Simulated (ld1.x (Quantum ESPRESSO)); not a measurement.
# Ag: generating and testing a TM potential

Task: generate the file, and judge it by its errors in other configurations, its logarithmic derivatives, its ghosts and its cutoff.

The numbers are computed with ld1.x (Quantum ESPRESSO) 7.5 (PBE, scalar-relativistic, spin-unpolarised reference atom).

### 1 The design

The settings as typed:

- element: silver (Ag, Z = 47)
- type: norm-conserving Troullier–Martins (Kleinman–Bylander form)
- frozen core: [Kr]
- valence charge: 11
- reference configuration: 4d9 5s0 5p0 (charge +2)
- partial waves: 5p (bound, empty): rc 2.70 bohr; 4d (bound): rc 1.05 bohr; 5s (bound, empty): rc 2.35 bohr
- local potential: the s channel
- core correction: Bessel-smoothed model core inside 0.85 bohr

An earlier all-electron run gives the scale for the radii.

All-electron outer shells of the reference configuration (PBE, scalar-relativistic, ld1.x):

```csv
shell,level (eV),outermost node (bohr),outermost maximum (bohr)
4p,-80.98,0.44,0.87
4d,-28.89,0.43,1.03
5s,-20.79,1.09,2.23
5p,-14.35,1.22,2.68
4f,-3.87,–,6.05
```

### 2 Generation

Ag.in

```
 &input
   title='Ag', zed=47., rel=1, dft='PBE', iswitch=3,
   config='[Kr] 4d9 5s0 5p0',
   nld=3, rlderiv=2.95, eminld=-4.0, emaxld=5.0, deld=0.02
 /
 &inputp
   pseudotype=2, tm=.true., lloc=0,
   nlcc=.true., new_core_ps=.true., rcore=0.85,
   file_pseudopw='Ag.UPF', file_wfcaegen='ae.wfc', file_wfcncgen='nc.wfc', file_beta='beta', file_chi='chi'
 /
3
5P  2  1   0.00   0.00  2.70  2.70  0.0
4D  3  2   9.00   0.00  1.05  1.05  0.0
5S  1  0   0.00   0.00  2.35  2.35  0.0
 &test
   configts(1)='4d9 5s0 5p0'
 /
```

The run is started by

```
$ ld1.x < Ag.in > Ag.out
```

Output in Ag.out (without the banner and most projector matrices):

```text
     Program LD1 v.7.5
     --------------------------- All-electron run ----------------------------

     Ag
     scalar relativistic calculation

     atomic number is 47.00
     dft =PBE   lsd =0 sic =0 latt =0  beta=0.20 tr2=1.0E-14
     Exchange-correlation= PBE
                           (   1   4   3   4   0   0   0)
     mesh =1237 r(mesh) =  99.46963 a.u. xmin = -7.00 dx = 0.01250
     1 Ry =  13.60569312 eV, c = 137.03599908

     n l     nl                  e(Ry)          e(Ha)          e(eV)
     1 0     1S 1( 2.00)     -1863.4286      -931.7143    -25353.2375
     2 0     2S 1( 2.00)      -275.7905      -137.8952     -3752.3209
     2 1     2P 1( 6.00)      -247.5438      -123.7719     -3368.0048
     3 0     3S 1( 2.00)       -51.9257       -25.9628      -706.4848
     3 1     3P 1( 6.00)       -42.6484       -21.3242      -580.2605
     4 0     4S 1( 2.00)        -8.6434        -4.3217      -117.5995
     4 1     4P 1( 6.00)        -5.9517        -2.9758       -80.9767
     3 2     3D 1(10.00)       -28.0213       -14.0106      -381.2490
     4 2     4D 1( 9.00)        -2.1235        -1.0617       -28.8913
     5 0     5S 1( 0.00)        -1.5282        -0.7641       -20.7928
     5 1     5P 1( 0.00)        -1.0545        -0.5272       -14.3470

     final scf error:  3.1E-15 reached in  33 iterations

     Etot =  -10629.880051 Ry,   -5314.940025 Ha, -144626.885902 eV

     Ekin =   11043.555994 Ry,    5521.777997 Ha,  150255.233839 eV
     Encl =  -25621.049044 Ry,  -12810.524522 Ha, -348592.130775 eV
     Eh   =    4244.475352 Ry,    2122.237676 Ha,   57749.029111 eV
     Exc  =    -296.862353 Ry,    -148.431177 Ha,   -4039.018076 eV

     normalization and overlap integrals

     s(1S/1S) =  1.000000  <r> =   0.0311  <r2> =    0.0013  r(max) =   0.0202
     s(2S/2S) =  1.000000  <r> =   0.1349  <r2> =    0.0215  r(max) =   0.1136
     s(2P/2P) =  1.000000  <r> =   0.1177  <r2> =    0.0169  r(max) =   0.0907
     s(3S/3S) =  1.000000  <r> =   0.3685  <r2> =    0.1553  r(max) =   0.3328
     s(3P/3P) =  1.000000  <r> =   0.3676  <r2> =    0.1569  r(max) =   0.3246
     s(4S/4S) =  1.000000  <r> =   0.9098  <r2> =    0.9376  r(max) =   0.8186
     s(4P/4P) =  1.000000  <r> =   0.9951  <r2> =    1.1338  r(max) =   0.8714
     s(3D/3D) =  1.000000  <r> =   0.3458  <r2> =    0.1424  r(max) =   0.2725
     s(4D/4D) =  1.000000  <r> =   1.3093  <r2> =    2.0545  r(max) =   1.0252
     s(5S/5S) =  1.000000  <r> =   2.5317  <r2> =    7.2180  r(max) =   2.2252
     s(5P/5P) =  1.000000  <r> =   3.0705  <r2> =   10.6380  r(max) =   2.6841

     ------------------------ End of All-electron run ------------------------

     --------------------- Generating NC pseudopotential ---------------------

      Generating local pot.: lloc=0, matching radius rcloc =   2.3500

      Computing core charge for nlcc:

       r > 0.86 : true rho core
      Core charge pseudized with two Bessel functions
      Integrated core pseudo-charge :  11.26

      Wfc   5P  rcut= 2.718  Using Troullier-Martins method

      Wfc   4D  rcut= 1.051  Using Troullier-Martins method

     ------------------- End of pseudopotential generation -------------------

     [... the all-electron block is printed once more ...]


     Computing logarithmic derivative in   2.94799
     Computing logarithmic derivative in   2.94799
     Computing the partial wave expansion
       no projector for channel:   0
     R is outside the sphere for l=    1 j= 0.00
     R is outside the sphere for l=    2 j= 0.00

     ---------------------- Testing the pseudopotential ----------------------

     Ag
     scalar relativistic calculation

     atomic number is 47.00   valence charge is 11.00
     dft =PBE   lsd =0 sic =0 latt =0  beta=0.20 tr2=1.0E-14
     mesh =1237 r(mesh) =  99.46963 xmin = -7.00 dx = 0.01250

     n l     nl             e AE (Ry)        e PS (Ry)    De AE-PS (Ry)
     3 2     4D   1( 9.00)       -2.12347       -2.12342       -0.00005
     1 0     5S   1( 0.00)       -1.52825       -1.52825        0.00000
     2 1     5P   1( 0.00)       -1.05448       -1.05448        0.00000

     eps = 1.2E-16  iter =  6

     Etot =  -10629.880051 Ry,   -5314.940025 Ha, -144626.885902 eV
     Etotps =   -93.826275 Ry,     -46.913137 Ha,   -1276.571498 eV

     Ekin =      65.781536 Ry,      32.890768 Ha,     895.003389 eV
     Encl =     -97.221983 Ry,     -48.610992 Ha,   -1322.772468 eV
     Ehrt =      55.869945 Ry,      27.934972 Ha,     760.149324 eV
     Ecxc =     -35.819237 Ry,     -17.909619 Ha,    -487.345553 eV
     (Ecc =     -20.348990 Ry,     -10.174495 Ha,    -276.862110 eV)
     Epseu=     -82.436535 Ry,     -41.218267 Ha,   -1121.606191 eV

     ---------------------- End of pseudopotential test ----------------------
```

Run time: 1.5 s. Hardware: 1 thread of Neoverse-V1, shared host. This counts the later configuration tests of the new file too.

All-electron and pseudo partial waves u(r) = r·R(r), from the program's wave files:

| r (bohr) | 4d AE | 4d PS |
| --- | --- | --- |
| 0.135 | -0.3441 | 0.0142 |
| 0.270 | -0.4328 | 0.1007 |
| 0.405 | -0.0817 | 0.2782 |
| 0.540 | 0.3381 | 0.5023 |
| 0.675 | 0.6567 | 0.7077 |
| 0.810 | 0.8449 | 0.8529 |
| 0.945 | 0.9249 | 0.9251 |
| 1.080 | 0.9312 | 0.9312 |
| 1.215 | 0.8931 | 0.8931 |
| 1.350 | 0.8313 | 0.8313 |
| 1.485 | 0.7586 | 0.7586 |
| 1.620 | 0.6829 | 0.6829 |
| 1.755 | 0.6089 | 0.6089 |
| 1.890 | 0.5390 | 0.5390 |
| 2.025 | 0.4745 | 0.4745 |
| 2.160 | 0.4158 | 0.4158 |
| 2.295 | 0.3631 | 0.3631 |
| 2.430 | 0.3162 | 0.3162 |
| 2.565 | 0.2746 | 0.2746 |
| 2.700 | 0.2380 | 0.2380 |
| 2.835 | 0.2058 | 0.2058 |
| 2.970 | 0.1777 | 0.1777 |
| 3.105 | 0.1531 | 0.1531 |
| 3.240 | 0.1317 | 0.1317 |
| 3.375 | 0.1132 | 0.1132 |
| 3.510 | 0.0970 | 0.0970 |

### 3 Transferability test

Ag.test.in

```
 &input
   title='Ag', zed=47., rel=1, dft='PBE', iswitch=2,
   config='[Kr] 4d9 5s0 5p0'
 /
 &test
   file_pseudo='Ag.UPF', nconf=8,
   configts(1)='4d9 5s0 5p0',
   configts(2)='4d10 5s1 5p0',
   configts(3)='4d10 5s0 5p0',
   configts(4)='4d8 5s0 5p0',
   configts(5)='4d9 5s1 5p0',
   configts(6)='4d9 5s2 5p0',
   configts(7)='4d9 5s1 5p1',
   configts(8)='4d10 5s0.5 5p0'
 /
```

The run is started by

```
$ ld1.x < Ag.test.in > Ag.test.out
```

Ag.test.out, the pseudopotential blocks, each with the warnings that came before it:

```text
     ---------------------- Testing the pseudopotential ----------------------

     Ag
     scalar relativistic calculation

     atomic number is 47.00   valence charge is 11.00
     dft =PBE   lsd =0 sic =0 latt =0  beta=0.20 tr2=1.0E-14
     mesh =1237 r(mesh) =  99.46963 xmin = -7.00 dx = 0.01250

     n l     nl             e AE (Ry)        e PS (Ry)    De AE-PS (Ry)
     3 2     4D   1( 9.00)       -2.12347       -2.12342       -0.00005
     1 0     5S   1( 0.00)       -1.52825       -1.52825        0.00000
     2 1     5P   1( 0.00)       -1.05448       -1.05448        0.00000

     eps = 1.4E-15  iter =  4

     Etot =  -10629.880051 Ry,   -5314.940025 Ha, -144626.885902 eV
     Etotps =   -93.826275 Ry,     -46.913137 Ha,   -1276.571499 eV

     Ekin =      65.781536 Ry,      32.890768 Ha,     895.003390 eV
     Encl =     -97.221983 Ry,     -48.610992 Ha,   -1322.772469 eV
     Ehrt =      55.869945 Ry,      27.934972 Ha,     760.149326 eV
     Ecxc =     -35.819237 Ry,     -17.909619 Ha,    -487.345553 eV
     (Ecc =     -20.348990 Ry,     -10.174495 Ha,    -276.862110 eV)
     Epseu=     -82.436535 Ry,     -41.218267 Ha,   -1121.606194 eV

     ---------------------- End of pseudopotential test ----------------------

     ---------------------- Testing the pseudopotential ----------------------

     Ag
     [...]
     n l     nl             e AE (Ry)        e PS (Ry)    De AE-PS (Ry)
     3 2     4D   1(10.00)       -0.54707       -0.53246       -0.01461  !
     1 0     5S   1( 1.00)       -0.32373       -0.32633        0.00259
     2 1     5P   1( 0.00)       -0.05415       -0.05615        0.00200

     eps = 7.5E-15  iter = 16

     Etot =  -10632.075544 Ry,   -5316.037772 Ha, -144656.757108 eV
     Etotps =   -96.013297 Ry,     -48.006649 Ha,   -1306.327459 eV
     dEtot_ae =      -2.195493 Ry
     dEtot_ps =      -2.187023 Ry,   Delta E=      -0.008470 Ry

     [...]
     ---------------------- End of pseudopotential test ----------------------

     BEWARE! Errors in PS-KS equations
     ---------------------- Testing the pseudopotential ----------------------

     Ag
     [...]
     n l     nl             e AE (Ry)        e PS (Ry)    De AE-PS (Ry)
     3 2     4D   1(10.00)       -1.14941       -1.12954       -0.01987  !
     1 0     5S   1( 0.00)       -0.82952       -0.83320        0.00367
     2 1     5P   1( 0.00)       -0.46274       -0.46729        0.00455

     eps = 9.9E-15  iter =  9

     Etot =  -10631.505396 Ry,   -5315.752698 Ha, -144648.999851 eV
     Etotps =   -95.439943 Ry,     -47.719971 Ha,   -1298.526571 eV
     dEtot_ae =      -1.625345 Ry
     dEtot_ps =      -1.613668 Ry,   Delta E=      -0.011677 Ry

     [...]
     ---------------------- End of pseudopotential test ----------------------

     ---------------------- Testing the pseudopotential ----------------------

     Ag
     [...]
     n l     nl             e AE (Ry)        e PS (Ry)    De AE-PS (Ry)
     3 2     4D   1( 8.00)       -3.21492       -3.25456        0.03964  !
     1 0     5S   1( 0.00)       -2.31048       -2.31269        0.00221
     2 1     5P   1( 0.00)       -1.74292       -1.73985       -0.00307

     eps = 8.2E-16  iter =  7

     Etot =  -10627.219911 Ry,   -5313.609956 Ha, -144590.692866 eV
     Etotps =   -91.147463 Ry,     -45.573732 Ha,   -1240.124417 eV
     dEtot_ae =       2.660139 Ry
     dEtot_ps =       2.678811 Ry,   Delta E=      -0.018672 Ry

     [...]
     ---------------------- End of pseudopotential test ----------------------

     ---------------------- Testing the pseudopotential ----------------------

     Ag
     [...]
     n l     nl             e AE (Ry)        e PS (Ry)    De AE-PS (Ry)
     3 2     4D   1( 9.00)       -1.41433       -1.41655        0.00222
     1 0     5S   1( 1.00)       -0.93802       -0.93646       -0.00156
     2 1     5P   1( 0.00)       -0.53653       -0.53588       -0.00065

     eps = 1.4E-17  iter =  9

     Etot =  -10631.108892 Ry,   -5315.554446 Ha, -144643.605148 eV
     Etotps =   -95.054365 Ry,     -47.527183 Ha,   -1293.280522 eV
     dEtot_ae =      -1.228842 Ry
     dEtot_ps =      -1.228091 Ry,   Delta E=      -0.000751 Ry

     [...]
     ---------------------- End of pseudopotential test ----------------------

     ---------------------- Testing the pseudopotential ----------------------

     Ag
     [...]
     n l     nl             e AE (Ry)        e PS (Ry)    De AE-PS (Ry)
     3 2     4D   1( 9.00)       -0.78718       -0.79291        0.00574  !
     1 0     5S   1( 2.00)       -0.40805       -0.40664       -0.00142
     2 1     5P   1( 0.00)       -0.09034       -0.09034        0.00000

     eps = 6.0E-15  iter = 11

     Etot =  -10631.775891 Ry,   -5315.887945 Ha, -144652.680124 eV
     Etotps =   -95.719885 Ry,     -47.859943 Ha,   -1302.335385 eV
     dEtot_ae =      -1.895840 Ry
     dEtot_ps =      -1.893611 Ry,   Delta E=      -0.002230 Ry

     [...]
     ---------------------- End of pseudopotential test ----------------------

     ---------------------- Testing the pseudopotential ----------------------

     Ag
     [...]
     n l     nl             e AE (Ry)        e PS (Ry)    De AE-PS (Ry)
     3 2     4D   1( 9.00)       -0.92072       -0.92650        0.00578  !
     1 0     5S   1( 1.00)       -0.49606       -0.49499       -0.00107
     2 1     5P   1( 1.00)       -0.15316       -0.15310       -0.00005

     eps = 6.6E-15  iter =  9

     Etot =  -10631.445495 Ry,   -5315.722747 Ha, -144648.184856 eV
     Etotps =   -95.390661 Ry,     -47.695330 Ha,   -1297.856057 eV
     dEtot_ae =      -1.565444 Ry
     dEtot_ps =      -1.564386 Ry,   Delta E=      -0.001058 Ry

     [...]
     ---------------------- End of pseudopotential test ----------------------

     ---------------------- Testing the pseudopotential ----------------------

     Ag
     [...]
     n l     nl             e AE (Ry)        e PS (Ry)    De AE-PS (Ry)
     3 2     4D   1(10.00)       -0.83550       -0.81843       -0.01708  !
     1 0     5S   1( 0.50)       -0.56705       -0.57013        0.00308
     2 1     5P   1( 0.00)       -0.24582       -0.24905        0.00323

     eps = 9.1E-15  iter = 13

     Etot =  -10631.853820 Ry,   -5315.926910 Ha, -144653.740400 eV
     Etotps =   -95.790103 Ry,     -47.895052 Ha,   -1303.290752 eV
     dEtot_ae =      -1.973769 Ry
     dEtot_ps =      -1.963829 Ry,   Delta E=      -0.009940 Ry

     [...]
     ---------------------- End of pseudopotential test ----------------------
```


Energies count from the reference configuration 4d9 5s0 5p0; the error is all-electron less pseudo.

| valence configuration | charge | ΔE all-electron (eV) | error AE − PS (meV) |
| --- | --- | --- | --- |
| 4d10 5s1 5p0 | 0 | -29.871 | -115 |
| 4d8 5s0 5p0 | +3 | 36.193 | -254 |
| 4d9 5s1 5p0 | +1 | -16.719 | -10 |
| 4d9 5s2 5p0 | 0 | -25.794 | -30 |
| 4d9 5s1 5p1 | 0 | -21.299 | -14 |
| 4d10 5s0.5 5p0 | +0.5 | -26.854 | -135 |

### 4 Does it scatter like the atom?

Taken from the files of the generation run. The phase is arctan(r·u′/u) with u = r·R, unwrapped, with energies in Ry. A pole is an energy at which the radial function vanishes at the test radius. The pseudo phase is shifted by a multiple of π to meet the all-electron one at the reference energy. Levels narrower than the energy grid can be missing from the poles. The last column is the largest difference on the grid between −1 and +1 Ry.

| channel | radius (bohr) | reference (Ry) | poles AE | poles PS | window around the reference with phases within 0.05 rad (Ry) | largest difference near zero (rad) |
| --- | --- | --- | --- | --- | --- | --- |
| s | 2.95 | -1.53 | -0.51 | -0.53, 4.50 | below 1.1 | 0.029 |
| p | 2.95 | -1.05 | 0.52 | 0.47 | below 1.9 | 0.012 |
| d | 2.95 | -2.12 | -2.04, 2.46 | -2.04, 3.28 | below -0.6 | 0.489 |

Phases (rad) along the scan:

| E (Ry) | d AE | d PS | s AE | s PS |
| --- | --- | --- | --- | --- |
| -4.00 | 1.372 | 1.372 | 1.334 | 1.333 |
| -3.52 | 1.351 | 1.351 | 1.298 | 1.297 |
| -3.04 | 1.317 | 1.319 | 1.239 | 1.238 |
| -2.56 | 1.238 | 1.241 | 1.119 | 1.117 |
| -2.08 | -1.481 | -1.480 | 0.740 | 0.737 |
| -1.60 | -1.811 | -1.806 | -0.745 | -0.745 |
| -1.12 | -1.915 | -1.900 | -1.374 | -1.375 |
| -0.64 | -2.072 | -2.030 | -1.542 | -1.546 |
| -0.16 | -2.473 | -2.309 | -1.630 | -1.636 |
| 0.32 | -3.589 | -3.099 | -1.697 | -1.710 |
| 0.80 | -4.291 | -4.045 | -1.769 | -1.798 |
| 1.28 | -4.517 | -4.394 | -1.871 | -1.950 |
| 1.76 | -4.623 | -4.538 | -2.070 | -2.401 |
| 2.24 | -4.689 | -4.617 | -2.672 | -3.799 |
| 2.72 | -4.738 | -4.668 | -3.867 | -4.375 |
| 3.20 | -4.783 | -4.707 | -4.329 | -4.545 |
| 3.68 | -4.831 | -4.739 | -4.492 | -4.627 |
| 4.16 | -4.894 | -4.769 | -4.573 | -4.681 |
| 4.64 | -4.999 | -4.800 | -4.623 | -4.724 |

### 5 Cutoff and ghost test in a Bessel basis

This step uses the generator's waves and projectors in a separate script. Basis: spherical Bessel functions vanishing at 20 bohr, q² up to the cutoff; potential fixed at the reference.

All-electron valence levels (Ry): 5p -1.0545, 4d -2.1235, 5s -1.5283. The lowest levels of each channel (Ry) by cutoff; the last column sums, over occupied levels, occupation times the distance from the level at 400 Ry. A positive value at high cutoff is not a bound level.

| cutoff (Ry) | p #1 | d #1 | s #1 | f #1 | Σ f·Δε (mRy) |
| --- | --- | --- | --- | --- | --- |
| 8 | -1.0515 | -0.7402 | -1.5207 | -0.2792 | 12449.3 |
| 15 | -1.0541 | -0.8716 | -1.5236 | -0.2792 | 11267.1 |
| 25 | -1.0545 | -1.4168 | -1.5280 | -0.2793 | 6359.7 |
| 40 | -1.0545 | -1.9857 | -1.5282 | -0.2793 | 1240.0 |
| 60 | -1.0545 | -2.1069 | -1.5282 | -0.2793 | 148.7 |
| 90 | -1.0545 | -2.1223 | -1.5283 | -0.2793 | 10.0 |
| 120 | -1.0545 | -2.1233 | -1.5283 | -0.2793 | 1.3 |
| 140 | -1.0545 | -2.1234 | -1.5283 | -0.2793 | 0.5 |
| 180 | -1.0545 | -2.1234 | -1.5283 | -0.2793 | 0.5 |
| 400 | -1.0545 | -2.1235 | -1.5283 | -0.2793 | 0.0 |

The sum stays within 10 mRy from 90 Ry and within 1 mRy from 140 Ry. The sum leaves out empty levels, which can need more. Ghost test: no level below the all-electron spectrum of its channel (p, d, s, f tested).

### 6 Summary of results

| quantity | value |
| --- | --- |
| cutoffs for 10 and 1 mRy, occupied levels | 90 Ry and 140 Ry |
| bound ghosts | none found |
| largest test error (AE − PS) | -254 meV, for 4d8 5s0 5p0 (1 test unsolved) |
| largest phase difference near zero energy, channels read | 0.489 rad |

**Reading.** By total energies transferability is poor: the largest error is 254 meV on 36.2 eV, for 4d8 5s0 5p0. By its cutoff, 90 Ry for the looser tolerance, it is hard. No bound ghost shows below the valence levels. Of the channels read, d scatters worst near zero energy, by up to 0.49 rad. These are tests on the free atom; a crystal test is still owed.
